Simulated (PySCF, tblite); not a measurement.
**C5H4BrCl2F: geometry, infrared bands and NMR shifts**

What infrared bands and NMR shifts should C5H4BrCl2F (`C=C(Br)/C=C(\F)C(Cl)Cl`) show?

Computed with tblite 0.8.0 and PySCF 2.14.0, with density-fitted response routines of our own, on a single molecule in the gas phase. Atoms count from 0, in the outputs and in this text.

## (1) The molecule as given

13 atoms, charge 0, multiplicity 1; geometry from: force field or distance geometry start.

Bonds of the start (Å): C0–C1 1.32, C1–Br2 1.91, C1–C3 1.47, C3–C4 1.33, C4–F5 1.37, C4–C6 1.48, C6–Cl7 1.80, C6–Cl8 1.76, C0–H9 1.11, C0–H10 1.10, C3–H11 1.07, C6–H12 1.10.

## (2) Geometry optimisation with GFN2-xTB

What the job is given:

```
{"job": {"kind": "relax", "xc": "GFN2-xTB", "basis": "xTB"}, "charge": 0, "multiplicity": 1}
C     -2.406900     1.013200    -0.352200
C     -1.508000     0.048400    -0.447600
Br    -2.111800    -1.732200    -0.794300
C     -0.088300     0.368400    -0.266300
C      0.764000    -0.645700    -0.347700
F      0.350300    -1.926300    -0.614700
C      2.219000    -0.432100    -0.194100
Cl     2.772300    -1.433000     1.192800
Cl     2.629100     1.241500     0.186600
H     -3.488700     0.805100    -0.477800
H     -2.089600     2.043900    -0.146700
H      0.221200     1.373900    -0.053500
H      2.733100    -0.724500    -1.123200
```

The run is started by

```bash
$ OMP_NUM_THREADS=1 python probes_run.py task.json out
```

The driver reads the jobs from task.json and runs them one after another.

Log:

```text
step      E/eV     max force
  0    -832.11791    2.392
  1    -832.28727    1.581
  2    -832.42250    1.011
  3    -832.50276    0.874
  4    -832.56996    0.581
  5    -832.60318    0.753
  6    -832.62262    0.360
  7    -832.63499    0.288
  8    -832.64342    0.194
  9    -832.64763    0.156
 10    -832.65046    0.150
 11    -832.65254    0.113
 12    -832.65382    0.098
 13    -832.65467    0.080
 14    -832.65556    0.081
 15    -832.65661    0.112
 16    -832.65778    0.118
 17    -832.65911    0.115
 18    -832.66073    0.123
 19    -832.66279    0.132
 20    -832.66523    0.148
 21    -832.66762    0.160
 22    -832.66966    0.116
 23    -832.67132    0.127
 24    -832.67269    0.099
 25    -832.67392    0.113
 26    -832.67507    0.103
 27    -832.67615    0.101
 28    -832.67723    0.104
 29    -832.67841    0.112
 30    -832.67984    0.146
 31    -832.68143    0.124
 32    -832.68285    0.107
 33    -832.68396    0.100
 34    -832.68504    0.099
 35    -832.68648    0.141
 36    -832.68837    0.145
 37    -832.69026    0.123
 38    -832.69189    0.119
 39    -832.69363    0.125
 40    -832.69533    0.241
 41    -832.69865    0.261
 42    -832.70232    0.181
 43    -832.70521    0.101
 44    -832.70572    0.064
 45    -832.70633    0.058
 46    -832.70721    0.050
 47    -832.70746    0.048
 48    -832.70797    0.061
 49    -832.70843    0.057
 50    -832.70891    0.051
 51    -832.70922    0.046
 52    -832.70940    0.040
 53    -832.70954    0.028
 54    -832.70970    0.030
 55    -832.70984    0.027
 56    -832.70997    0.028
 57    -832.71007    0.026
 58    -832.71019    0.026
 59    -832.71035    0.033
 60    -832.71054    0.033
 61    -832.71071    0.033
 62    -832.71084    0.031
 63    -832.71100    0.034
 64    -832.71122    0.036
 65    -832.71152    0.041
 66    -832.71188    0.050
 67    -832.71227    0.063
 68    -832.71272    0.062
 69    -832.71320    0.056
 70    -832.71351    0.061
 71    -832.71377    0.032
 72    -832.71392    0.030
 73    -832.71411    0.033
 74    -832.71429    0.032
 75    -832.71455    0.040
 76    -832.71484    0.045
 77    -832.71519    0.052
 78    -832.71554    0.046
 79    -832.71587    0.038
 80    -832.71614    0.045
 81    -832.71639    0.051
 82    -832.71666    0.045
 83    -832.71695    0.038
 84    -832.71725    0.041
 85    -832.71756    0.050
 86    -832.71787    0.049
 87    -832.71816    0.048
 88    -832.71843    0.039
 89    -832.71871    0.041
 90    -832.71901    0.059
 91    -832.71942    0.082
 92    -832.71989    0.084
 93    -832.72038    0.070
 94    -832.72070    0.080
 95    -832.72118    0.062
 96    -832.72166    0.033
 97    -832.72177    0.044
 98    -832.72189    0.033
 99    -832.72202    0.032
100    -832.72234    0.034
101    -832.72249    0.026
102    -832.72270    0.039
103    -832.72284    0.039
104    -832.72298    0.036
105    -832.72311    0.033
106    -832.72323    0.035
107    -832.72338    0.037
108    -832.72355    0.024
109    -832.72363    0.019
110    -832.72370    0.015
111    -832.72373    0.015
112    -832.72376    0.013
113    -832.72378    0.013
114    -832.72379    0.009
```

Along the way: (not every step is listed)

```
step  energy from step 0 (eV)  largest force (eV/Å)
   0                   0.0000                2.3924
   1                  -0.1694                1.5805
   2                  -0.3046                1.0112
   3                  -0.3848                0.8744
   4                  -0.4520                0.5809
   5                  -0.4853                0.7527
   6                  -0.5047                0.3599
   7                  -0.5171                0.2878
   8                  -0.5255                0.1942
  18                  -0.5428                0.1234
  28                  -0.5593                0.1043
  38                  -0.5740                0.1188
  48                  -0.5901                0.0612
  58                  -0.5923                0.0260
  68                  -0.5948                0.0623
  78                  -0.5976                0.0465
  88                  -0.6005                0.0387
  98                  -0.6040                0.0331
 108                  -0.6056                0.0241
 109                  -0.6057                0.0193
 110                  -0.6058                0.0150
 111                  -0.6058                0.0152
 112                  -0.6058                0.0132
 113                  -0.6059                0.0134
 114                  -0.6059                0.0094
```

Distances of close pairs at the start and the end, largest changes first:

```
  bond  before (Å)  after (Å)  change (Å)
 C0–H9       1.109      1.075      -0.034
 C4–F5       1.372      1.341      -0.031
 C1–C3       1.467      1.445      -0.022
C0–H10       1.098      1.076      -0.021
C6–Cl8       1.765      1.785      +0.021
 C4–C6       1.479      1.495      +0.016
C6–Cl7       1.798      1.785      -0.012
 C0–C1       1.322      1.332      +0.010
```

The final coordinates are the input of the step that follows.

## (3) Infrared spectrum with GFN2-xTB

What the job is given:

```
{"job": {"kind": "ir", "xc": "GFN2-xTB", "basis": "xTB"}, "charge": 0, "multiplicity": 1}
C     -2.445030     1.005513    -0.124567
C     -1.581374     0.061840    -0.497510
Br    -2.241732    -1.456545    -1.450651
C     -0.169060     0.147656    -0.206075
C      0.825135    -0.689211    -0.510502
F      0.656810    -1.833476    -1.189338
C      2.255946    -0.465505    -0.139420
Cl     2.437992    -0.377746     1.634305
Cl     2.863382     1.048199    -0.865418
H     -3.494541     0.934005    -0.347049
H     -2.113371     1.876250     0.414339
H      0.118955     1.033899     0.343353
H      2.882501    -1.284393    -0.500168
```

Log:

```text
mode    cm-1     km/mol
  1      14.9      3.39
  2      29.8      0.27
  3      87.1      0.60
  4     107.8      0.88
  5     124.0      0.91
  6     213.9      2.17
  7     235.4      0.79
  8     292.2      9.34
  9     344.5     15.10
 10     388.9      9.32
 11     479.3      2.69
 12     518.3      0.19
 13     548.0      0.34
 14     622.3      7.99
 15     660.7      0.07
 16     681.6      1.21
 17     739.8      4.73
 18     852.7      8.29
 19     879.8      7.92
 20     881.0     23.53
 21     984.2     14.79
 22    1115.6     52.39
 23    1133.7     34.26
 24    1172.4     40.50
 25    1204.0     41.02
 26    1292.6     25.76
 27    1385.9     14.80
 28    1616.9     31.34
 29    1678.3     44.80
 30    2950.7      5.26
 31    3074.4      9.52
 32    3112.0      1.71
 33    3153.9     15.65
```

The strongest bands and the atoms that carry them (share of the mass-weighted mode):

```
cm⁻¹  km/mol                                atoms
 881    23.5           H9 45 %, H10 30 %, C0 22 %
1116    52.4                    C4 45 %, H12 31 %
1134    34.3                             H12 93 %
1172    40.5  C1 25 %, H12 24 %, C6 16 %, C3 13 %
1204    41.0          H11 35 %, H12 22 %, C1 21 %
1293    25.8                    H11 39 %, C4 27 %
1617    31.3                     C1 49 %, C0 43 %
1678    44.8                     C4 50 %, C3 46 %
```

## (4) NMR shieldings: PBE0/pcSseg-1

Same as in step 3 but for these lines:

```diff
@@ -1,2 +1,2 @@
-{"job": {"kind": "ir", "xc": "GFN2-xTB", "basis": "xTB"}, "charge": 0, "multiplicity": 1}
+{"job": {"kind": "nmr", "xc": "PBE0", "basis": "pcSseg-1"}, "charge": 0, "multiplicity": 1}
 C     -2.445030     1.005513    -0.124567
```

With the program's defaults for keys left out, this is: GIAO PBE0/pcSseg-1 NMR shielding, non-relativistic, gas phase.

Log:

```text
coarse grid: 61056 points
cycle   1  E = -3785.9038653168  dE =  1.232e-01  |g| = 9.368e-01  |ddm| = 3.704e+00
cycle   2  E = -3785.7094843802  dE =  1.944e-01  |g| = 1.191e+00  |ddm| = 1.560e+00
cycle   3  E = -3785.9834516014  dE = -2.740e-01  |g| = 3.098e-01  |ddm| = 1.304e+00
cycle   4  E = -3786.0061822750  dE = -2.273e-02  |g| = 1.001e-01  |ddm| = 3.928e-01
cycle   5  E = -3786.0083749951  dE = -2.193e-03  |g| = 3.541e-02  |ddm| = 1.248e-01
cycle   6  E = -3786.0086026443  dE = -2.276e-04  |g| = 6.958e-03  |ddm| = 3.597e-02
cycle   7  E = -3786.0086108007  dE = -8.156e-06  |g| = 2.903e-03  |ddm| = 9.177e-03
final grid: 125704 points
cycle   8  E = -3786.0085600703  dE =  4.586e-06  |g| = 5.150e-03  |ddm| = 7.408e-03
cycle   9  E = -3786.0085434834  dE =  1.659e-05  |g| = 9.569e-03  |ddm| = 1.296e-02
cycle  10  E = -3786.0085668440  dE = -2.336e-05  |g| = 4.414e-04  |ddm| = 8.419e-03
cycle  11  E = -3786.0085668874  dE = -4.336e-08  |g| = 5.893e-05  |ddm| = 4.295e-04
cycle  12  E = -3786.0085668883  dE = -9.131e-10  |g| = 2.575e-05  |ddm| = 9.669e-05
converged SCF energy = -3786.0085668883

GIAO shielding tensors (ppm)
atom      isotropic    diamagn.    paramagn.     s11        s22        s33       span
  0 C       54.920     250.594    -195.673    -44.588     71.969    137.380    181.968
  1 C       40.749     249.611    -208.862    -61.993     63.116    121.125    183.118
  2 Br    1972.872    3120.507   -1147.635   1447.707   1597.801   2873.108   1425.401
  3 C       66.055     256.146    -190.091    -19.656     75.998    141.823    161.479
  4 C       13.939     245.697    -231.757    -73.169     45.368     69.619    142.788
  5 F      263.954     473.388    -209.434    187.899    222.782    381.183    193.284
  6 C      104.952     245.629    -140.677     75.643    118.681    120.531     44.889
  7 Cl     598.684    1145.442    -546.758    294.346    510.299    991.406    697.060
  8 Cl     598.809    1145.038    -546.229    293.875    510.848    991.705    697.830
  9 H       25.860      28.042      -2.182     22.587     23.011     31.982      9.395
 10 H       25.760      30.089      -4.329     22.665     24.102     30.514      7.849
 11 H       25.260      31.469      -6.209     21.663     22.206     31.913     10.250
 12 H       25.537      27.512      -1.975     22.266     24.414     29.931      7.665
```

Run time: 52 s. Hardware: 1 thread of Arm Neoverse V1, shared host; peak memory 0.99 GiB.

Shifts follow as δ = σ(reference) − σ, with reference shieldings (ppm) from runs at the same level and on the same kind of geometry: 1H TMS 31.72, 13C TMS 186.9, 19F CFCl3 170.9, 35Cl HCl 950, 79Br HBr 2622. The references are single molecules in the gas phase, so shifts against H2O, NH3, PH3, H3PO4 or CFCl3 are not on the usual liquid scales and can be off by tens of ppm. Atoms listed in one row are averaged.

```
   atoms                                   environment  σ (ppm)  δ (ppm)  δ scaled to CDCl3
      C4               fully substituted alkene carbon     13.9    173.0              166.9
      C1               fully substituted alkene carbon     40.7    146.2              125.9
      C0                          terminal =CH2 carbon     54.9    132.0              126.9
      C3                                     alkene CH     66.1    120.9              116.1
      C6                 allylic sp3 CH bonded to 2 Cl    105.0     82.0               78.1
     H11                      hydrogen on an alkene CH    25.26     6.46               6.19
     H12  hydrogen on an allylic sp3 CH bonded to 2 Cl    25.54     6.18               5.93
     H10            hydrogen on a terminal =CH2 carbon    25.76     5.96               5.72
      H9            hydrogen on a terminal =CH2 carbon    25.86     5.86               5.63
     Br2                           bromine bonded to C     1973      649                  –
      F5                              vinylic fluorine    264.0    -93.0                  –
Cl7, Cl8                          chlorine bonded to C      599      351                  –
```

The scaled column applies a straight-line fit of computed shieldings to shifts measured in CDCl3, with any fitted terms for Cl, Br or S neighbours, and one for carbons that bear F (root-mean-square error 0.16 ppm for H, 1.9 ppm for C).

The run also stored atomic charges by several schemes (e):

```
   atoms  Mulliken    IAO  Hirshfeld  ESP fit
      C0      0.00  -0.31      -0.09    -0.28
      C1     -0.26  -0.04       0.00    -0.08
     Br2     -0.08   0.01      -0.02    -0.01
      C3     -0.04  -0.19      -0.08    -0.24
      C4      0.36   0.28       0.07     0.47
      F5     -0.25  -0.25      -0.06    -0.17
      C6     -0.26  -0.12       0.03    -0.59
Cl7, Cl8     -0.03  -0.06      -0.04     0.00
```

Mayer bond orders: C0–C1 1.84, C1–Br2 1.09, C1–C3 1.09, C3–C4 1.67, C4–F5 0.98, C4–C6 1.00, C6–Cl7 1.03, C6–Cl8 1.03.

The fields below are evaluated on a grid from the run's orbitals.

Frontier orbitals at PBE0/pcSseg-1, with the share of their density that lies nearest to each atom:

```
orbital  energy (eV)                                   lies on
   HOMO        -7.12                C0 26 %; C4 16 %; Br2 16 %
   LUMO        -1.95  C0, C4 about 20 % each; C3 14 %; C1 10 %
```

ELF in a plane through or near 11 of the atoms.

Ten even steps from ' ' (0.00) to '@' (1.00):
```
                                                        
                                                        
                                                        
                                                        
                                    --++--              
                          ::++    --@@@@@@--            
                        ::@@@@**  ++@@@@@@==            
                  ..    ==@@@@%%  --@@@@%%--..          
              ::++++--  ::%%%%**..::++==++%%@@@@--      
            ::++::::##--====--****++%%--##@@@@@@**      
          **@@@@##++@@::::%%--@@==%%++++**@@@@@@++      
        ::@@@@@@@@++**--::**--**++::++....--++==        
        ..%%@@@@++  ==####::  ..++##**++--..            
          ..**==  --%%==****  ==++::--**%%**::          
                  ++%%%%%%**  ##++****==%%##==          
                  ::==++++::..%%%%--::##%%**--          
                            ..**####**++==::            
                              ------::....              
                                                        
                                                        
```
The map spans 12.4 Å across and 9.6 Å up, centred on the molecule. Atoms in the plane (x, y in Å): C0 (2.6, 0.5), C1 (1.6, -0.3), Br2 (1.9, -2.2), C3 (0.2, 0.1), C4 (-0.9, -0.6), F5 (-1.0, -1.9), C6 (-2.3, 0.1), H9 (3.6, 0.1), H10 (2.5, 1.6), H11 (0.1, 1.2), H12 (-3.1, -0.7).

log10 of the density (e/Å³) in the same plane.

Ten even steps from '0' (-4.0) to '9' (2.7):
```
0000000000000000000000000000
0000000000000000000000000000
0000000000000000000000000000
0000000111100000001110000000
0000012222211111122322100000
0000123333322332234433210000
0001233444333444345554321000
0001234444434565445654332000
0001234555545565556765542100
0001234566555676566766543100
0001245666666666686555542100
0001245665677655665544432000
0001234444566544555543321000
0000123334687545567554321000
0000011234566545689654320000
0000000023455445566554320000
0000000002233234455443210000
0000000000111123333332100000
0000000000000012222211000000
0000000000000000111100000000
```
The map spans 12.4 Å across and 9.6 Å up, centred on the molecule. Atoms in the plane (x, y in Å): C0 (2.6, 0.5), C1 (1.6, -0.3), Br2 (1.9, -2.2), C3 (0.2, 0.1), C4 (-0.9, -0.6), F5 (-1.0, -1.9), C6 (-2.3, 0.1), H9 (3.6, 0.1), H10 (2.5, 1.6), H11 (0.1, 1.2), H12 (-3.1, -0.7).

On the surface of density 0.002 e/bohr³ the electrostatic potential runs from -0.64 V near F5 to 1.49 V near H12.

## (5) Summary of results

| quantity | value |
| --- | --- |
| strongest single infrared mode (GFN2-xTB) | 1116 cm⁻¹, 52 km/mol |
| zero-point energy (GFN2-xTB) | 46.6 kcal/mol |
| 13C shifts against TMS (PBE0/pcSseg-1) | 173.0, 146.2, 132.0, 120.9, 82.0 ppm |
| 1H shifts against TMS (PBE0/pcSseg-1) | 6.46, 6.18, 5.96, 5.86 ppm |
| 79Br shifts against HBr (PBE0/pcSseg-1) | 649 ppm |
| 19F shifts against CFCl3 (PBE0/pcSseg-1) | -93.0 ppm |
| 35Cl shifts against HCl (PBE0/pcSseg-1, means over atoms taken as alike) | 351 ppm |
| surface potential, least and greatest | -0.64 V and 1.49 V |

What this shows: Relaxing lowered the energy by 0.606 eV in 114 steps; the close pair that moved most is C0–H9, from 1.109 to 1.075 Å. No mode is imaginary among the 33: a minimum at this level. The strongest single mode, at 1116 cm⁻¹, moves mainly C4 and H12. GFN2-xTB is a fitted tight-binding method: band positions and strengths are rough. Its intensities can rank the bands wrongly. C1, C6 stand next to heavy halogen, whose spin-orbit shielding this run leaves out, so the computed shift lies too far downfield, most of all for carbon beside Br or I. H11 (hydrogen on an alkene CH) lies farthest downfield among hydrogen, at 6.46 ppm; a vinylic proton, deshielded by the sp2 carbon and the C=C anisotropy. At PBE0/pcSseg-1: The largest span, 1425 ppm, is at Br2, where the paramagnetic term is -1148 ppm. By nearest atom (PBE0/pcSseg-1), the HOMO sits on C0 26 %; C4 16 % and the LUMO on C0, C4 about 20 % each; C3 14 %. Spin-orbit coupling is left out, which matters for shieldings and couplings at and beside the heavy atoms.
